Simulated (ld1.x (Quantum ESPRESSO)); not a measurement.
# K: a TM potential and its near relatives

Aim: generate and test one potential in full, then change a few of its settings and see what happens to hardness, ghosts and transferability.

The numbers are computed with ld1.x (Quantum ESPRESSO) 7.5 (PBE, scalar-relativistic, spin-unpolarised reference atom).

2 further runs of the same task are left out: 2 set aside as unsound or not needed.

## (1) Starting point

Typed settings, in words:

* element: potassium (K, Z = 19)
* type: norm-conserving Troullier–Martins (Kleinman–Bylander form)
* frozen core: [Ar]
* valence charge: 1
* reference configuration: 3d0 4s0 4p1
* partial waves: 4s (bound, empty): rc 3.45 bohr; 4p (bound): rc 4.20 bohr; 3d (bound, empty): rc 4.20 bohr
* local potential: the d channel
* core correction: a·sin(br)/r model core inside 3.25 bohr

The outer shells as boxes (Hund's rule for the drawing; the calculation is spin-unpolarised):

```
[Ar] core
3d [  ][  ][  ][  ][  ]
4s [  ]
4p [↑ ][  ][  ]
```

The nodes and maxima of the atom's own shells, from an earlier all-electron run, set the scale for the radii.

All-electron outer shells of the reference configuration (PBE, scalar-relativistic, ld1.x):

```tsv
shell	level (eV)	outermost node (bohr)	outermost maximum (bohr)
3s	-36.82	0.48	1.08
3p	-20.27	0.45	1.15
4s	-2.99	1.58	3.98
4p	-1.39	1.86	5.86
3d	-0.46	–	6.40
```

## (2) The first potential

File K.in:

```
 &input
   title='K', zed=19., rel=1, dft='PBE', iswitch=3,
   config='[Ar] 3d0 4s0 4p1',
   nld=3, rlderiv=4.55, eminld=-2.0, emaxld=5.0, deld=0.02
 /
 &inputp
   pseudotype=2, tm=.true., lloc=2,
   nlcc=.true., rcore=3.25,
   file_pseudopw='K.UPF', file_wfcaegen='ae.wfc', file_wfcncgen='nc.wfc', file_beta='beta', file_chi='chi'
 /
3
4S  1  0   0.00   0.00  3.45  3.45  0.0
4P  2  1   1.00   0.00  4.20  4.20  0.0
3D  3  2   0.00   0.00  4.20  4.20  0.0
 &test
   configts(1)='3d0 4s0 4p1'
 /
```

Run with:

```
$ ld1.x < K.in > K.out
```

Output in K.out (without the banner and most projector matrices):

```text
     Program LD1 v.7.5
     --------------------------- All-electron run ----------------------------

     K
     scalar relativistic calculation

     atomic number is 19.00
     dft =PBE   lsd =0 sic =0 latt =0  beta=0.20 tr2=1.0E-14
     Exchange-correlation= PBE
                           (   1   4   3   4   0   0   0)
     mesh =1165 r(mesh) = 100.03909 a.u. xmin = -7.00 dx = 0.01250
     1 Ry =  13.60569312 eV, c = 137.03599908

     n l     nl                  e(Ry)          e(Ha)          e(eV)
     1 0     1S 1( 2.00)      -258.9906      -129.4953     -3523.7471
     2 0     2S 1( 2.00)       -26.0848       -13.0424      -354.9015
     2 1     2P 1( 6.00)       -20.6982       -10.3491      -281.6136
     3 0     3S 1( 2.00)        -2.7064        -1.3532       -36.8230
     3 1     3P 1( 6.00)        -1.4899        -0.7450       -20.2718
     3 2     3D 1( 0.00)        -0.0335        -0.0167        -0.4557
     4 0     4S 1( 0.00)        -0.2194        -0.1097        -2.9852
     4 1     4P 1( 1.00)        -0.1020        -0.0510        -1.3873

     final scf error:  3.5E-15 reached in  26 iterations

     Etot =   -1204.061261 Ry,    -602.030630 Ha,  -16382.088016 eV

     Ekin =    1211.283195 Ry,     605.641598 Ha,   16480.347440 eV
     Encl =   -2863.537416 Ry,   -1431.768708 Ha,  -38960.411331 eV
     Eh   =     514.841981 Ry,     257.420990 Ha,    7004.781995 eV
     Exc  =     -66.649021 Ry,     -33.324510 Ha,    -906.806120 eV

     normalization and overlap integrals

     s(1S/1S) =  1.000000  <r> =   0.0811  <r2> =    0.0088  r(max) =   0.0533
     s(2S/2S) =  1.000000  <r> =   0.3876  <r2> =    0.1781  r(max) =   0.3184
     s(2P/2P) =  1.000000  <r> =   0.3506  <r2> =    0.1524  r(max) =   0.2640
     s(3S/3S) =  1.000000  <r> =   1.2676  <r2> =    1.8605  r(max) =   1.0839
     s(3P/3P) =  1.000000  <r> =   1.4301  <r2> =    2.4294  r(max) =   1.1538
     s(3D/3D) =  1.000000  <r> =   7.1697  <r2> =   66.9707  r(max) =   6.3953
     s(4S/4S) =  1.000000  <r> =   4.8948  <r2> =   27.7250  r(max) =   3.9771
     s(4P/4P) =  1.000000  <r> =   6.7798  <r2> =   52.7735  r(max) =   5.8595

     ------------------------ End of All-electron run ------------------------

     --------------------- Generating NC pseudopotential ---------------------

      Generating local pot.: lloc=2, matching radius rcloc =   4.2000

      Computing core charge for nlcc:

       r > 3.26 : true rho core
       r < 3.26 : rho core = a sin(br)/r    a=   0.15  b=   0.86

      Integrated core pseudo-charge :   0.66

      Wfc   4S  rcut= 3.423  Using Troullier-Martins method

      Wfc   4P  rcut= 4.181  Using Troullier-Martins method

     ------------------- End of pseudopotential generation -------------------

     [... the all-electron block is printed once more ...]


     Computing logarithmic derivative in   4.53502
     Computing logarithmic derivative in   4.53502
     Computing the partial wave expansion
     R is outside the sphere for l=    0 j= 0.00
     R is outside the sphere for l=    1 j= 0.00
       no projector for channel:   2

     ---------------------- Testing the pseudopotential ----------------------

     K
     scalar relativistic calculation

     atomic number is 19.00   valence charge is  1.00
     dft =PBE   lsd =0 sic =0 latt =0  beta=0.20 tr2=1.0E-14
     mesh =1165 r(mesh) = 100.03909 xmin = -7.00 dx = 0.01250

     n l     nl             e AE (Ry)        e PS (Ry)    De AE-PS (Ry)
     3 2     3D   1( 0.00)       -0.03349       -0.03349        0.00000
     1 0     4S   1( 0.00)       -0.21941       -0.21941       -0.00000
     2 1     4P   1( 1.00)       -0.10196       -0.10196       -0.00000

     eps = 7.0E-15  iter =  3

     Etot =   -1204.061261 Ry,    -602.030630 Ha,  -16382.088016 eV
     Etotps =    -0.408435 Ry,      -0.204218 Ha,      -5.557045 eV

     Ekin =       0.124205 Ry,       0.062103 Ha,       1.689899 eV
     Encl =      -0.347037 Ry,      -0.173519 Ha,      -4.721682 eV
     Ehrt =       0.133119 Ry,       0.066560 Ha,       1.811178 eV
     Ecxc =      -0.351144 Ry,      -0.175572 Ha,      -4.777563 eV
     (Ecc =      -0.206043 Ry,      -0.103022 Ha,      -2.803363 eV)
     Epseu=       0.032422 Ry,       0.016211 Ha,       0.441124 eV

     ---------------------- End of pseudopotential test ----------------------
```

Run time: 1.1 s. Hardware: 1 thread, shared host. This counts the later configuration tests of the new file too.

All-electron and pseudo partial waves u(r) = r·R(r), from the program's wave files:

| r (bohr) | 4s AE | 4s PS |
| --- | --- | --- |
| 0.210 | 0.1059 | 0.0119 |
| 0.420 | 0.0396 | 0.0245 |
| 0.630 | -0.1172 | 0.0388 |
| 0.840 | -0.1976 | 0.0556 |
| 1.050 | -0.1931 | 0.0759 |
| 1.260 | -0.1335 | 0.1006 |
| 1.470 | -0.0475 | 0.1307 |
| 1.680 | 0.0455 | 0.1665 |
| 1.890 | 0.1346 | 0.2077 |
| 2.100 | 0.2143 | 0.2530 |
| 2.310 | 0.2826 | 0.2999 |
| 2.520 | 0.3391 | 0.3453 |
| 2.730 | 0.3844 | 0.3860 |
| 2.940 | 0.4193 | 0.4196 |
| 3.150 | 0.4450 | 0.4450 |
| 3.360 | 0.4625 | 0.4625 |
| 3.570 | 0.4729 | 0.4729 |
| 3.780 | 0.4778 | 0.4778 |
| 3.990 | 0.4791 | 0.4791 |
| 4.200 | 0.4778 | 0.4778 |
| 4.410 | 0.4736 | 0.4736 |
| 4.620 | 0.4668 | 0.4668 |
| 4.830 | 0.4575 | 0.4575 |
| 5.040 | 0.4462 | 0.4462 |
| 5.250 | 0.4334 | 0.4334 |
| 5.460 | 0.4192 | 0.4192 |

## (3) Transferability test

File K.test.in:

```
 &input
   title='K', zed=19., rel=1, dft='PBE', iswitch=2,
   config='[Ar] 3d0 4s0 4p1'
 /
 &test
   file_pseudo='K.UPF', nconf=5,
   configts(1)='3d0 4s0 4p1',
   configts(2)='3d0 4s1 4p0',
   configts(3)='3d0 4s0.5 4p0',
   configts(4)='3d1 4s0 4p0',
   configts(5)='3d0.5 4s0.5 4p0'
 /
```

Run with:

```
$ ld1.x < K.test.in > K.test.out
```

K.test.out, the pseudopotential blocks:

```text
     ---------------------- Testing the pseudopotential ----------------------

     K
     scalar relativistic calculation

     atomic number is 19.00   valence charge is  1.00
     dft =PBE   lsd =0 sic =0 latt =0  beta=0.20 tr2=1.0E-14
     mesh =1165 r(mesh) = 100.03909 xmin = -7.00 dx = 0.01250

     n l     nl             e AE (Ry)        e PS (Ry)    De AE-PS (Ry)
     3 2     3D   1( 0.00)       -0.03349       -0.03349        0.00000
     1 0     4S   1( 0.00)       -0.21941       -0.21941       -0.00000
     2 1     4P   1( 1.00)       -0.10196       -0.10196       -0.00000

     eps = 8.8E-15  iter =  3

     Etot =   -1204.061261 Ry,    -602.030630 Ha,  -16382.088016 eV
     Etotps =    -0.408435 Ry,      -0.204218 Ha,      -5.557045 eV

     Ekin =       0.124205 Ry,       0.062103 Ha,       1.689899 eV
     Encl =      -0.347037 Ry,      -0.173519 Ha,      -4.721682 eV
     Ehrt =       0.133119 Ry,       0.066560 Ha,       1.811178 eV
     Ecxc =      -0.351144 Ry,      -0.175572 Ha,      -4.777563 eV
     (Ecc =      -0.206043 Ry,      -0.103022 Ha,      -2.803363 eV)
     Epseu=       0.032422 Ry,       0.016211 Ha,       0.441124 eV

     ---------------------- End of pseudopotential test ----------------------

     ---------------------- Testing the pseudopotential ----------------------

     K
     scalar relativistic calculation

     atomic number is 19.00   valence charge is  1.00
     dft =PBE   lsd =0 sic =0 latt =0  beta=0.20 tr2=1.0E-14
     mesh =1165 r(mesh) = 100.03909 xmin = -7.00 dx = 0.01250

     n l     nl             e AE (Ry)        e PS (Ry)    De AE-PS (Ry)
     3 2     3D   1( 0.00)        0.00000        0.00000        0.00000
     1 0     4S   1( 1.00)       -0.17044       -0.17160        0.00116
     2 1     4P   1( 0.00)       -0.05913       -0.05862       -0.00051

     eps = 7.1E-15  iter = 11

     Etot =   -1204.175386 Ry,    -602.087693 Ha,  -16383.640768 eV
     Etotps =    -0.523928 Ry,      -0.261964 Ha,      -7.128397 eV
     dEtot_ae =      -0.114125 Ry
     dEtot_ps =      -0.115492 Ry,   Delta E=       0.001367 Ry

     Ekin =       0.099384 Ry,       0.049692 Ha,       1.352186 eV
     Encl =      -0.563496 Ry,      -0.281748 Ha,      -7.666748 eV
     Ehrt =       0.183074 Ry,       0.091537 Ha,       2.490849 eV
     Ecxc =      -0.419206 Ry,      -0.209603 Ha,      -5.703584 eV
     (Ecc =      -0.206043 Ry,      -0.103022 Ha,      -2.803363 eV)
     Epseu=       0.176316 Ry,       0.088158 Ha,       2.398901 eV

     ---------------------- End of pseudopotential test ----------------------

     ---------------------- Testing the pseudopotential ----------------------

     K
     scalar relativistic calculation

     atomic number is 19.00   valence charge is  1.00
     dft =PBE   lsd =0 sic =0 latt =0  beta=0.20 tr2=1.0E-14
     mesh =1165 r(mesh) = 100.03909 xmin = -7.00 dx = 0.01250

     n l     nl             e AE (Ry)        e PS (Ry)    De AE-PS (Ry)
     3 2     3D   1( 0.00)       -0.11236       -0.11338        0.00101
     1 0     4S   1( 0.50)       -0.31483       -0.31705        0.00222
     2 1     4P   1( 0.00)       -0.17550       -0.17616        0.00065

     eps = 6.7E-15  iter =  6

     Etot =   -1204.054743 Ry,    -602.027371 Ha,  -16381.999332 eV
     Etotps =    -0.402220 Ry,      -0.201110 Ha,      -5.472488 eV
     dEtot_ae =       0.006518 Ry
     dEtot_ps =       0.006215 Ry,   Delta E=       0.000303 Ry

     Ekin =       0.061547 Ry,       0.030774 Ha,       0.837391 eV
     Encl =      -0.289235 Ry,      -0.144617 Ha,      -3.935241 eV
     Ehrt =       0.049802 Ry,       0.024901 Ha,       0.677594 eV
     Ecxc =      -0.312155 Ry,      -0.156078 Ha,      -4.247092 eV
     (Ecc =      -0.206043 Ry,      -0.103022 Ha,      -2.803363 eV)
     Epseu=       0.087821 Ry,       0.043910 Ha,       1.194860 eV

     ---------------------- End of pseudopotential test ----------------------

     ---------------------- Testing the pseudopotential ----------------------

     K
     scalar relativistic calculation

     atomic number is 19.00   valence charge is  1.00
     dft =PBE   lsd =0 sic =0 latt =0  beta=0.20 tr2=1.0E-14
     mesh =1165 r(mesh) = 100.03909 xmin = -7.00 dx = 0.01250

     n l     nl             e AE (Ry)        e PS (Ry)    De AE-PS (Ry)
     3 2     3D   1( 1.00)       -0.04608       -0.04562       -0.00047
     1 0     4S   1( 0.00)       -0.22758       -0.22495       -0.00263
     2 1     4P   1( 0.00)       -0.10951       -0.10774       -0.00177

     eps = 4.7E-15  iter = 15

     Etot =   -1203.994835 Ry,    -601.997418 Ha,  -16381.184247 eV
     Etotps =    -0.342729 Ry,      -0.171365 Ha,      -4.663067 eV
     dEtot_ae =       0.066426 Ry
     dEtot_ps =       0.065706 Ry,   Delta E=       0.000720 Ry

     Ekin =       0.374808 Ry,       0.187404 Ha,       5.099526 eV
     Encl =      -0.477693 Ry,      -0.238846 Ha,      -6.499339 eV
     Ehrt =       0.114381 Ry,       0.057190 Ha,       1.556233 eV
     Ecxc =      -0.354226 Ry,      -0.177113 Ha,      -4.819487 eV
     (Ecc =      -0.206043 Ry,      -0.103022 Ha,      -2.803363 eV)

     ---------------------- End of pseudopotential test ----------------------

     ---------------------- Testing the pseudopotential ----------------------

     K
     scalar relativistic calculation

     atomic number is 19.00   valence charge is  1.00
     dft =PBE   lsd =0 sic =0 latt =0  beta=0.20 tr2=1.0E-14
     mesh =1165 r(mesh) = 100.03909 xmin = -7.00 dx = 0.01250

     n l     nl             e AE (Ry)        e PS (Ry)    De AE-PS (Ry)
     3 2     3D   1( 0.50)       -0.02812       -0.02815        0.00003
     1 0     4S   1( 0.50)       -0.21090       -0.21208        0.00118
     2 1     4P   1( 0.00)       -0.09235       -0.09212       -0.00023

     eps = 1.5E-15  iter = 15

     Etot =   -1204.085881 Ry,    -602.042940 Ha,  -16382.422985 eV
     Etotps =    -0.433564 Ry,      -0.216782 Ha,      -5.898932 eV
     dEtot_ae =      -0.024620 Ry
     dEtot_ps =      -0.025128 Ry,   Delta E=       0.000508 Ry

     Ekin =       0.188899 Ry,       0.094449 Ha,       2.570098 eV
     Encl =      -0.468710 Ry,      -0.234355 Ha,      -6.377130 eV
     Ehrt =       0.132217 Ry,       0.066109 Ha,       1.798908 eV
     Ecxc =      -0.369209 Ry,      -0.184604 Ha,      -5.023338 eV
     (Ecc =      -0.206043 Ry,      -0.103022 Ha,      -2.803363 eV)
     Epseu=       0.083239 Ry,       0.041620 Ha,       1.132530 eV

     ---------------------- End of pseudopotential test ----------------------
```

Excitation and ionisation energies from 3d0 4s0 4p1, with the error of the potential. The frozen-core shift comes from a second all-electron run, not shown, with the core orbitals held at their reference shape; it is that run's ΔE less the relaxed one.

| valence configuration | charge | ΔE all-electron (eV) | error AE − PS (meV) | frozen-core shift (meV) |
| --- | --- | --- | --- | --- |
| 3d0 4s1 4p0 | 0 | -1.553 | +19 | +4.7 |
| 3d0 4s0.5 4p0 | +0.5 | 0.089 | +4.1 | +1.0 |
| 3d1 4s0 4p0 | 0 | 0.904 | +9.8 | +3.7 |
| 3d0.5 4s0.5 4p0 | 0 | -0.335 | +6.9 | +3.0 |

## (4) Logarithmic derivatives

Taken from the files of the generation run. The phase is arctan(r·u′/u) with u = r·R, unwrapped, with energies in Ry. A pole is an energy at which the radial function vanishes at the test radius. The pseudo phase is shifted by a multiple of π to meet the all-electron one at the reference energy. Levels narrower than the energy grid can be missing from the poles. Where the grid stepped over a known ghost or core level, its pole and its step of π were put in at the level's energy. n/a: a narrow level or a reset projector energy made the automatic matching unsafe. The last column is the largest difference on the grid between −1 and +1 Ry.

```tsv
channel	radius (bohr)	reference (Ry)	poles AE	poles PS	window around the reference with phases within 0.05 rad (Ry)	largest difference near zero (rad)
s	4.54	-0.22	0.31, 2.91	-0.34, 0.34, 3.32	-0.3 to 0.8	3.144
p	4.54	-0.10	0.74, 3.40	0.68, 1.37, 4.12	n/a	n/a
d	4.54	-0.03	0.18, 1.58, 4.17	0.21, 2.33	below 0.1	1.732
```

Phases (rad) along the scan:

| E (Ry) | s AE | s PS | d AE | d PS |
| --- | --- | --- | --- | --- |
| -2.00 | 1.400 | 4.542 | 1.415 | 1.416 |
| -1.52 | 1.367 | 4.510 | 1.393 | 1.394 |
| -1.04 | 1.304 | 4.447 | 1.356 | 1.359 |
| -0.56 | 1.093 | 4.237 | 1.279 | 1.284 |
| -0.08 | -1.115 | -1.111 | 0.725 | 0.729 |
| 0.40 | -1.611 | -1.596 | -1.889 | -1.758 |
| 0.88 | -1.799 | -1.743 | -4.109 | -2.377 |
| 1.36 | -2.596 | -2.011 | -4.641 | -4.317 |
| 1.84 | -4.416 | -3.794 | -4.779 | -4.609 |
| 2.32 | -4.621 | -4.498 | -4.960 | -4.710 |
| 2.80 | -4.699 | -4.635 | -6.826 | -4.789 |
| 3.28 | -4.755 | -4.707 | -7.689 | -4.922 |
| 3.76 | -4.822 | -4.784 | -7.803 | -6.091 |
| 4.24 | -4.974 | -5.117 | -7.862 | -7.633 |
| 4.72 | -6.537 | -7.677 | -7.916 | -7.771 |

## (5) Cutoff and ghost test in a Bessel basis

A separate test, outside the generator: the pseudo-atom's Hamiltonian at the reference potential is diagonalised in spherical Bessel functions j_l(qr) that vanish at 20 bohr, with q² up to the cutoff.

All-electron valence levels (Ry): 4s -0.2194, 4p -0.1020, 3d -0.0335. The lowest levels of each channel (Ry) by cutoff; the last column sums, over occupied levels, occupation times the distance from the level at 400 Ry. A positive value at high cutoff is not a bound level.

| cutoff (Ry) | s #1 | s #2 | p #1 | d #1 | f #1 | Σ f·Δε (mRy) |
| --- | --- | --- | --- | --- | --- | --- |
| 6 | -0.2198 | -0.0500 | -0.1018 | -0.0240 | 0.0580 | 0.0 |
| 8 | -0.3141 | -0.2192 | -0.1018 | -0.0311 | 0.0580 | 0.0 |
| 10 | -0.3423 | -0.2194 | -0.1018 | -0.0324 | 0.0580 | 0.0 |
| 400 | -0.3452 | -0.2194 | -0.1018 | -0.0326 | 0.0580 | 0.0 |

The sum stays within 10 mRy from 6 Ry or less and within 1 mRy from 6 Ry or less. The sum leaves out empty levels, which can need more. Ghost test: ghost state, bound below the all-electron valence or empty levels of the same l: s at -4.7 eV.

[end of part 1 of 2]
